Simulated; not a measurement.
**CH2N2 (cyanamide) at r2SCAN/STO-3G**

Aim: the electronic atomisation energy of CH2N2 (cyanamide) at r2SCAN/STO-3G, from 4 runs. 

The calculation is run with an electronic-structure code.

41 further runs of the same task are left out: 1 that didn't finish, 40 set aside as unsound or not needed.

## (1) The system as given

The species is CH2N2 (5 atoms), meant as a singlet with charge 0. As SMILES, `N#CN`. Geometry: relaxed at PBE0-D4/def2-TZVP.

Bond lengths: N1–C2 1.154 Å, C2–N3 1.335 Å, N3–H4 1.009 Å, N3–H5 1.009 Å. Angles: N1–C2–N3 177.4°, C2–N3–H4 115.2°, C2–N3–H5 115.2°, H4–N3–H5 113.6°.

## (2) A single-point energy at r2SCAN/STO-3G

Contents of run.yaml:

```yaml
crystal:
  periodic: [false, false, false]
  atoms:
    - {symbol: "N", position_ang: [0.447810, -1.270520, 1.345510]}
    - {symbol: C, position_ang: [0.216740, -0.523780, 0.496350]}
    - {symbol: "N", position_ang: [-0.007960, 0.313840, -0.518670]}
    - {symbol: H, position_ang: [-0.900000, 0.205110, -0.976640]}
    - {symbol: H, position_ang: [0.243420, 1.275350, -0.346570]}
basis:
  gaussian:
    orbitals: STO-3G
hamiltonian:
  xc: r2scan
accuracy: high
```

On the command line:

```
$ dft run run.yaml --threads 1 --pin off --max-ram 3480MiB --events-out events.jsonl --progress --plain --runs-dir runs
```

Output:

```text
Warning: RAYON_NUM_THREADS=1 ignored (pool sized by the plan → 1); use --threads N
Functional definition: r2SCAN
  name "r2SCAN"
  parameter k0 = 0.174
  parameter k1 = 0.065
  parameter a1 = 4.9479
  exchange = r2scan_x(k0 = k0, k1 = k1, a1 = a1)
  correlation = r2scan_c
298 factors; integrals over basis functions are off by at most 1.6e-8 eV
mean field evaluation 1: about -3990.7868 eV, gradient 3.3e1 eV
mean field evaluation 2: about -3973.0545 eV, gradient 8.5e1 eV
mean field evaluation 4: about -3993.6704 eV, gradient 1.8e0 eV
mean field evaluation 8: about -3993.6111 eV, gradient 7.1e-2 eV
mean field evaluation 16: about -3993.6112 eV, gradient 1.9e-8 eV
mean field -3993.61116136 eV, -146.7625032132 hartree, gradient 2.5e-8 eV, S^2 0.000000; 0 other end points of the search recorded, 0 dependent functions left out
reference -3993.61116166 eV, -146.7625032241 hartree; 11, 11 occupied and 6, 6 virtual orbitals, 298 factors
Total energy: -3993.61116166 eV, -146.7625032241 hartree
```

Run time: 2 s. Hardware: 1 thread of Arm Neoverse V1, shared host; peak memory 0.12 GiB.

## (3) The C atom

Contents of input.yaml:

```yaml
crystal:
  periodic: [false, false, false]
  atoms:
    - symbol: C
      position_ang: [0.000000, 0.000000, 0.000000]
basis:
  gaussian:
    orbitals: STO-3G
magnetization:
  spin_polarized: true
  initial_magnetization: 2
hamiltonian:
  xc: r2scan
accuracy: high
```

On the command line:

```
$ dft run input.yaml --threads 1 --pin off --max-ram 3480MiB --events-out events.jsonl --progress --plain --runs-dir runs
```

Output:

```text
Warning: RAYON_NUM_THREADS=1 ignored (pool sized by the plan → 1); use --threads N
Functional definition: r2SCAN
  name "r2SCAN"
  parameter k0 = 0.174
  parameter k1 = 0.065
  parameter a1 = 4.9479
  exchange = r2scan_x(k0 = k0, k1 = k1, a1 = a1)
  correlation = r2scan_c
15 factors; integrals over basis functions are off by at most 9.8e-10 eV
mean field evaluation 1: about -1015.7958 eV, gradient 3.4e-10 eV
mean field evaluation 2: about -1015.7926 eV, gradient 1.1e-9 eV
mean field evaluation 4: about -1015.7941 eV, gradient 0.0e0 eV
mean field evaluation 8: about -1015.7982 eV, gradient 6.5e-10 eV
mean field -1015.79264455 eV, -37.3296911582 hartree, gradient 0.0e0 eV, S^2 2.000000; 3 other end points of the search recorded, 0 dependent functions left out
reference -1015.79264485 eV, -37.3296911693 hartree; 4, 2 occupied and 1, 3 virtual orbitals, 15 factors
Total energy: -1015.79264485 eV, -37.3296911693 hartree
```

It took 0.97 s on 1 thread of Arm Neoverse V1, shared host; peak memory 0.091 GiB.

## (4) The H atom, same level

Contents of molecule.yaml:

```yaml
crystal:
  periodic: [false, false, false]
  atoms:
    - symbol: H
      position_ang: [0.000000, 0.000000, 0.000000]
basis:
  gaussian:
    orbitals: STO-3G
magnetization:
  spin_polarized: true
  initial_magnetization: 1
hamiltonian:
  xc: r2scan
accuracy: high
```

On the command line:

```
$ dft run molecule.yaml --threads 1 --pin off --max-ram 3480MiB --events-out events.jsonl --progress --plain --runs-dir runs
```

Output:

```text
Warning: RAYON_NUM_THREADS=1 ignored (pool sized by the plan → 1); use --threads N
Functional definition: r2SCAN
  name "r2SCAN"
  parameter k0 = 0.174
  parameter k1 = 0.065
  parameter a1 = 4.9479
  exchange = r2scan_x(k0 = k0, k1 = k1, a1 = a1)
  correlation = r2scan_c
1 factors; integrals over basis functions are off by at most 4.6e-10 eV
mean field evaluation 1: about -12.6930 eV, gradient 0.0e0 eV
mean field evaluation 2: about -12.6930 eV, gradient 0.0e0 eV
mean field -12.69300701 eV, -0.4664594041 hartree, gradient 0.0e0 eV, S^2 0.750000; 0 other end points of the search recorded, 0 dependent functions left out
reference -12.69300747 eV, -0.4664594207 hartree; 1, 0 occupied and 0, 1 virtual orbitals, 1 factors
Total energy: -12.69300747 eV, -0.4664594207 hartree
```

Wall time 0.34 s (1 thread of Arm Neoverse V1, shared host).

## (5) The N atom, same level

Contents of molecule.yaml:

```yaml
crystal:
  periodic: [false, false, false]
  atoms:
    - {symbol: N, position_ang: [0.000000, 0.000000, 0.000000]}
basis:
  gaussian:
    orbitals: STO-3G
magnetization:
  spin_polarized: true
  initial_magnetization: 3
total_charge: 0
accuracy: high
hamiltonian:
  xc: {name: r2SCAN}
```

Run the same way, it converges to -53.87650 Eh (log not shown).

## (6) What came out

At r2SCAN/STO-3G:

| quantity | value |
| --- | --- |
| molecule: total energy | -146.76250 Eh |
| C atom: total energy | -37.32969 Eh |
| C atom: ⟨S²⟩ | 2.000 |
| H atom: total energy | -0.46646 Eh |
| H atom: ⟨S²⟩ | 0.750 |
| N atom: total energy | -53.87650 Eh |
| N atom: ⟨S²⟩ | 3.750 |
| electronic atomisation energy | 20.324 eV |

Taking the molecule apart into free atoms costs 20.32 eV (469 kcal/mol), before zero-point energy and without spin-orbit coupling. In a minimal basis such a difference can be off by several eV, whatever the method.
